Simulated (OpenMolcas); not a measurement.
# Rh²⁺ among point charges: CASSCF and CASPT2 levels and susceptibility

How does a field of 8 point charges split the states of Rh²⁺, and what χT follows?

The numbers are computed with OpenMolcas 26.06 (state-averaged CASSCF and CASPT2, spin-orbit coupling by RASSI with atomic mean-field integrals), except any that are marked as measured or tabulated.

### 1 The atom as given

```
Species                           : Rh²⁺ (rhodium, Z = 45, 43 electrons)
Basis                             : ANO-RCC-VDZP [6s5p3d1f], 43 functions
Scalar Hamiltonian                : DKH2, point nucleus
Inactive shells                   : 1s 2s 2p 3s 3p 3d 4s 4p
Active space                      : 7 electrons in 5 orbitals (4d)
Some configurations of this space : 4d⁷
Orbitals                          : optimised for each spin and parity, averaged over all roots
```

The outer shells:

4d7
```
4d [↑↓][↑↓][↑ ][↑ ][↑ ]
```

The ion sits among 8 point charges of -1.2 e arranged as a cube (Oh), 1.97 Å from the ion.

The work runs as a chain of OpenMolcas steps in one folder; each step below is one input file. Labels, J, g values, rates, χT and fits are worked out afterwards by a script from the matrices that RASSI stores. The input lists half of the charges; inversion (Group=XYZ) makes the rest.

### 2 One- and two-electron integrals

Contents of a.inp:

```
&GATEWAY
Coord
1

Rh 0.0 0.0 0.0
Basis=ANO-RCC-VDZP
Group=XYZ
NoMove
AngMom=0.0 0.0 0.0
AMFI
XField
4 Angstrom 0
1.137380 1.137380 1.137380 -1.200000
1.137380 1.137380 -1.137380 -1.200000
1.137380 -1.137380 1.137380 -1.200000
1.137380 -1.137380 -1.137380 -1.200000
&SEWARD
```

The run is started by

```
> OMP_NUM_THREADS=1 MOLCAS_MEM=1689 MOLCAS_PROJECT=a pymolcas a.inp > a.log
```

The program printed:

```text
Basis set label: RH.ANO-RCC...6S5P3D1F.

      Electronic valence basis set:
      ------------------
      Associated Effective Charge  45.000000 au
      Associated Actual Charge     45.000000 au
      Nuclear Model: Point charge

      Shell  nPrim  nBasis  Cartesian Spherical Contaminant
         s      21       6        X
         p      18       5        X
         d      13       3                 X
         f       6       1                 X
                  Relativistic Douglas-Kroll-Hess integrals:
                    - DKH order of Hamiltonian: 2
                    - DKH order of Properties : 0
                  Atomic mean-field integrals
```

### 3 Reference wave functions, quartets of even parity, 10 roots

Contents of a.inp:

```
&RASSCF
FileOrb=start.orb
Symmetry=1
Spin=4
nActEl=7 0 0
Inactive=9 9
Ras2=5 0
CIRoot=10 10 1
SDav=10
CIMx=300
Iter=120 100
PrWF=0.3
OrbListing=Nothing
MaxOrb=0
>>> COPY $Project.JobIph JOB001
```

start.orb holds the contracted functions of the basis, ordered by shell, or the orbitals of the step before.

The program printed, shortened:

```text
[...]
      Number of active orbitals                  5
[...]
      Spin quantum number                      1.5
[...]
      Active orbitals                            5   0
[...]
      Number of CSFs                            10
      Number of root(s) required                10
[...]
      Convergence after 10 iterations
[...]
      Natural orbitals and occupation numbers for root  1
      sym 1:   1.000000   1.000000   2.000000   1.000000   2.000000
      Natural orbitals and occupation numbers for root  2
      sym 1:   1.347608   1.652392   1.347608   1.000000   1.652392
      Natural orbitals and occupation numbers for root  3
      sym 1:   1.000000   1.104381   1.895619   1.895619   1.104381
::    RASSCF root number  1 Total energy:  -4784.83070615
::    RASSCF root number  2 Total energy:  -4784.79791455
::    RASSCF root number  3 Total energy:  -4784.79791455
[...]
::    RASSCF root number  7 Total energy:  -4784.77538273
::    RASSCF root number  8 Total energy:  -4784.72677495
::    RASSCF root number  9 Total energy:  -4784.72677495
::    RASSCF root number 10 Total energy:  -4784.72677495
```

### 4 CASSCF: doublets of even parity, 40 roots

Contents of a.inp:

```
&RASSCF
FileOrb=start.orb
Symmetry=1
Spin=2
nActEl=7 0 0
Inactive=9 9
Ras2=5 0
CIRoot=40 40 1
SDav=40
CIMx=300
Iter=120 100
PrWF=0.3
OrbListing=Nothing
MaxOrb=0
>>> COPY $Project.JobIph JOB002
```

The run is started by

```
> OMP_NUM_THREADS=1 MOLCAS_MEM=1689 MOLCAS_PROJECT=a pymolcas a.inp > a.log
```

The program printed, shortened:

```text
[...]
      Number of active orbitals                  5
[...]
      Spin quantum number                      0.5
[...]
      Active orbitals                            5   0
[...]
      Number of CSFs                            40
      Number of root(s) required                40
[...]
      Convergence after  7 iterations
[...]
      Natural orbitals and occupation numbers for root  1
      sym 1:   1.970154   1.073599   1.004929   1.015558   1.935760
      Natural orbitals and occupation numbers for root  2
      sym 1:   1.935760   0.989125   1.057796   1.047166   1.970154
      Natural orbitals and occupation numbers for root  3
      sym 1:   1.009015   1.072466   1.955631   1.033953   1.928935
::    RASSCF root number  1 Total energy:  -4784.75460011
::    RASSCF root number  2 Total energy:  -4784.75460011
::    RASSCF root number  3 Total energy:  -4784.75109254
[...]
::    RASSCF root number 27 Total energy:  -4784.66320079
::    RASSCF root number 28 Total energy:  -4784.66320079
::    RASSCF root number 29 Total energy:  -4784.65328891
::    RASSCF root number 30 Total energy:  -4784.65024163
```

### 5 State interaction with spin-orbit coupling

Contents of a.inp:

```
&RASSI
NrOfJobIphs=2 10 40
1 2 3 4 5 6 7 8 9 10
1 2 3 4 5 6 7 8 9 10 11 12 13 14 15 16 17 18 19 20 21 22 23 24 25 26 27
28 29 30 31 32 33 34 35 36 37 38 39 40
IphNames
JOB001
JOB002
EJob
SpinOrbit
DIPRint=1.0
SOCoupling=1000.0
Subsets=2
Property=9
'ANGMOM' 1 'ANGMOM' 2 'ANGMOM' 3 'MLTPL  1' 1 'MLTPL  1' 2 'MLTPL  1' 3
'AMFI' 1 'AMFI' 2 'AMFI' 3
SOProperty=3
'ANGMOM' 1 'ANGMOM' 2 'ANGMOM' 3
```

The program printed:

```text
SPIN-FREE ENERGIES:
  (Shifted by EMIN (a.u.) =      -4784.8307061457)

 SF State       Relative EMIN(au)   Rel lowest level(eV)    D:o, cm**(-1)      L_eff

     1             0.0000000000        0.0000000000              0.0000         3.0
     2             0.0327915992        0.8923048714           7196.9241         3.0
     3             0.0327915992        0.8923048714           7196.9241         3.0
     4             0.0327915992        0.8923048714           7196.9241         3.0
     5             0.0553234182        1.5054269001          12142.0868         2.9
     6             0.0553234182        1.5054269001          12142.0868         2.9
     7             0.0553234182        1.5054269001          12142.0868         2.9
    11             0.0761060368        2.0709507619          16703.3444         4.0
    12             0.0761060368        2.0709507619          16703.3444         4.0
    13             0.0796136052        2.1663965614          17473.1667         4.0
    14             0.0796136052        2.1663965614          17473.1667         4.0
    15             0.0796136052        2.1663965614          17473.1667         4.0
    16             0.0979167212        2.6644497203          21490.2363         4.0
    17             0.0987616865        2.6874423968          21675.6847         3.6
    18             0.0987616865        2.6874423968          21675.6847         3.6
    19             0.0987616865        2.6874423968          21675.6847         3.6
     8             0.1039311923        2.8281118172          22810.2601         1.3
     9             0.1039311923        2.8281118172          22810.2601         1.3
    10             0.1039311923        2.8281118172          22810.2601         1.3
    20             0.1090928946        2.9685688915          23943.1228         4.6
    21             0.1090928946        2.9685688915          23943.1228         4.6
    22             0.1090928946        2.9685688915          23943.1228         4.6
    23             0.1128642397        3.0711924197          24770.8374         4.1
    24             0.1128642397        3.0711924197          24770.8374         4.1
    25             0.1128642397        3.0711924197          24770.8374         4.1
    26             0.1221019598        3.3225635886          26798.2826         3.8
    27             0.1221019598        3.3225635886          26798.2826         3.8
    28             0.1293924245        3.5209472398          28398.3547         3.2
    29             0.1293924245        3.5209472398          28398.3547         3.2
    30             0.1293924245        3.5209472398          28398.3547         3.2
    31             0.1430629572        3.8929413863          31398.6898         4.8
    32             0.1430629572        3.8929413863          31398.6898         4.8
    33             0.1430629572        3.8929413863          31398.6898         4.8
    34             0.1442293410        3.9246803070          31654.6815         3.2
    35             0.1442293410        3.9246803070          31654.6815         3.2
    36             0.1442293410        3.9246803070          31654.6815         3.2
    37             0.1675053521        4.5580528343          36763.1754         3.7
    38             0.1675053521        4.5580528343          36763.1754         3.7
    39             0.1774172401        4.8277690469          38938.5834         3.0
    40             0.1804645152        4.9106896271          39607.3830         3.0
Eigenvalues of complex Hamiltonian:
   -----------------------------------
  (Shifted by EMIN (a.u.) =      -4784.8307061457)

 SO State       Relative EMIN(au)   Rel lowest level(eV)    D:o, cm**(-1)     J-value

     1            -0.0024286451        0.0000000000              0.0000         3.3
     2            -0.0024286451        0.0000000000              0.0000         3.1
     3            -0.0024286451        0.0000000000              0.0000         3.0
     4            -0.0024286451        0.0000000000              0.0000         3.0
     5             0.0273697098        0.8108545444           6539.9830         3.0
     6             0.0273697098        0.8108545444           6539.9830         3.1
     7             0.0273697098        0.8108545444           6539.9830         3.5
     8             0.0273697098        0.8108545444           6539.9830         3.5
     9             0.0298448002        0.8782051856           7083.2025         3.1
    10             0.0298448002        0.8782051856           7083.2025         3.1
    11             0.0330399395        0.9651493557           7784.4545         2.6
    12             0.0330399395        0.9651493557           7784.4545         2.7
    13             0.0330399395        0.9651493557           7784.4545         2.6
    14             0.0330399395        0.9651493557           7784.4545         2.5
    15             0.0345153725        1.0052979336           8108.2747         2.6
    16             0.0345153725        1.0052979336           8108.2747         2.6
    17             0.0477862363        1.3664165333          11020.8926         3.2
    18             0.0477862363        1.3664165333          11020.8926         3.2
    19             0.0528767954        1.5049377041          12138.1412         2.8
    20             0.0528767954        1.5049377041          12138.1412         2.5
    21             0.0528767954        1.5049377041          12138.1412         2.5
    22             0.0528767954        1.5049377041          12138.1412         2.8
    23             0.0578173702        1.6393775915          13222.4720         2.2
    24             0.0578173702        1.6393775915          13222.4720         2.2
    25             0.0596769601        1.6899796109          13630.6048         1.9
    26             0.0596769601        1.6899796109          13630.6048         1.6
    27             0.0596769601        1.6899796109          13630.6048         1.9
    28             0.0596769601        1.6899796109          13630.6048         1.8
    29             0.0743459177        2.0891422825          16850.0689         3.5
    30             0.0743459177        2.0891422824          16850.0689         3.5
    31             0.0743459177        2.0891422824          16850.0689         3.5
    32             0.0743459177        2.0891422825          16850.0689         3.5
    33             0.0762517233        2.1410018945          17268.3449         3.4
    34             0.0762517233        2.1410018945          17268.3449         3.4
    35             0.0807484185        2.2633632039          18255.2554         2.9
    36             0.0807484185        2.2633632039          18255.2554         2.9
    37             0.0807484185        2.2633632039          18255.2554         2.9
    38             0.0807484185        2.2633632039          18255.2554         2.9
    39             0.0965237041        2.6926305946          21717.5304         3.0
    40             0.0965237041        2.6926305946          21717.5304         3.0
    41             0.0965237041        2.6926305946          21717.5304         3.2
Weights of the five most important spin-orbit-free states for each spin-orbit state.

 SO State  Total energy (au)           Spin-free states, spin, and weights
 -------------------------------------------------------------------------------------------------------
    1        -0.002429       1 1.5  0.9471    4 1.5  0.0231    2 1.5  0.0159    3 1.5  0.0054   17 0.5  0.0038
    2        -0.002429       1 1.5  0.9471    4 1.5  0.0203    3 1.5  0.0191    2 1.5  0.0049   18 0.5  0.0045
    3        -0.002429       1 1.5  0.9471    3 1.5  0.0223    2 1.5  0.0182   19 0.5  0.0041    4 1.5  0.0039
    4        -0.002429       1 1.5  0.9471    2 1.5  0.0202    3 1.5  0.0123    4 1.5  0.0118   17 0.5  0.0037
    5         0.027370       4 1.5  0.4284    2 1.5  0.3113    3 1.5  0.1515    7 1.5  0.0343    5 1.5  0.0306
    6         0.027370       4 1.5  0.4210    2 1.5  0.3037    3 1.5  0.1665    7 1.5  0.0342    5 1.5  0.0303
    7         0.027370       3 1.5  0.4436    2 1.5  0.2801    4 1.5  0.1674    6 1.5  0.0383    5 1.5  0.0205
    8         0.027370       3 1.5  0.4266    2 1.5  0.2931    4 1.5  0.1714    6 1.5  0.0402    5 1.5  0.0203
    9         0.029845       3 1.5  0.3144    2 1.5  0.3144    4 1.5  0.3144    7 1.5  0.0136    6 1.5  0.0136
   10         0.029845       3 1.5  0.3144    4 1.5  0.3144    2 1.5  0.3144    7 1.5  0.0136    6 1.5  0.0136
   11         0.033040       4 1.5  0.5026    3 1.5  0.2558    2 1.5  0.1347    1 1.5  0.0441    7 1.5  0.0175
   12         0.033040       4 1.5  0.5209    2 1.5  0.2453    3 1.5  0.1270    1 1.5  0.0441    7 1.5  0.0181
```

Time for these steps: 16 s (1 thread, shared host).

States without spin-orbit coupling:

```csv
state,degeneracy,E (cm-1),free-ion L (%)
4A2,1,0,F (100)
4T2,3,7197,F (100)
4T1,3,12142,F (91)
2E,2,16703,G (71)
2T1,3,17473,G (56)
2A1,1,21490,G (100)
2T2,3,21676,G (65)
4T1,3,22810,P (91)
2T2,3,23943,H (70)
2T1,3,24771,H (55)
2E,2,26798,H (51)
2T1,3,28398,P (55)
2T1,3,31399,H (78)
2T2,3,31655,D (63)
2E,2,36763,D (40)
2A2,1,38939,F (100)
2T2,3,39607,F (94)
2T1,3,42151,F (91)
2E,2,59171,D (98)
2T2,3,59914,D (95)
```

With spin-orbit coupling:

```csv
E (cm-1),Degeneracy,Label,2S+1,g
0.0,4,Γ8,4,
6540,4,Γ8,4,
7083,2,Γ6,4,1.14 1.14 1.14
7784,4,Γ8,4,
8108,2,Γ7,4,3.45 3.45 3.45
11021,2,Γ6,4,3.00 3.00 3.00
12138,4,Γ8,4,
13222,2,Γ7,4,1.62 1.62 1.62
13631,4,Γ8,4,
16850,4,Γ8,2,
17268,2,Γ6,2,2.05 2.05 2.05
18255,4,Γ8,2,
21718,4,Γ8,2,
22263,2,Γ7,2,1.24 1.24 1.24
22342,2,Γ6,2,0.72 0.72 0.72
22522,4,Γ8,4,
22645,4,Γ8,4,
22917,2,Γ7,4,1.59 1.59 1.59
23741,2,Γ6,4,1.81 1.81 1.81
24323,2,Γ7,2,1.37 1.37 1.37
24651,4,Γ8,2,
25640,4,Γ8,2,
26620,2,Γ6,2,0.26 0.26 0.26
27510,4,Γ8,2,
```

Principal g values are given for doublets only; a zero marks a field direction without first-order Zeeman splitting.

Powder χT (cm³ K/mol): 2.73 at 2 K, 2.73 at 5 K, 2.73 at 10 K, 2.74 at 20 K, 2.75 at 50 K, 2.76 at 100 K, 2.77 at 150 K, 2.79 at 200 K, 2.80 at 250 K, 2.82 at 300 K.

A ligand-field fit to the states below 45000 cm-1 gives 10Dq = -6898 cm-1, B = 881 cm-1 and C = 3496 cm-1 (C/B = 3.97), with a deviation of 152 cm-1.

Orbitals of the lowest block (energies include the constant potential of the surroundings):

```csv
shell,space,energy (hartree),mean occupation,⟨r²⟩ (bohr²)
1s,inactive,-855.6625,2.000,0.00140
2s,inactive,-125.5522,2.000,0.0236
2p,inactive,-112.1605,6.000,0.0187
3s,inactive,-22.2761,2.000,0.173
3p,inactive,-17.7454,6.000,0.175
3d,inactive,-10.4822,10.000,0.163
4s,inactive,-1.9434,2.000,1.10
4p,inactive,-0.5627,6.000,1.34
4d,RAS2,,7.000,2.63
```

[end of part 1 of 2]

Run times: of two timed runs behind this, the shorter took 5.9 s of wall time and the longer 16 s, on one thread (processor not recorded).
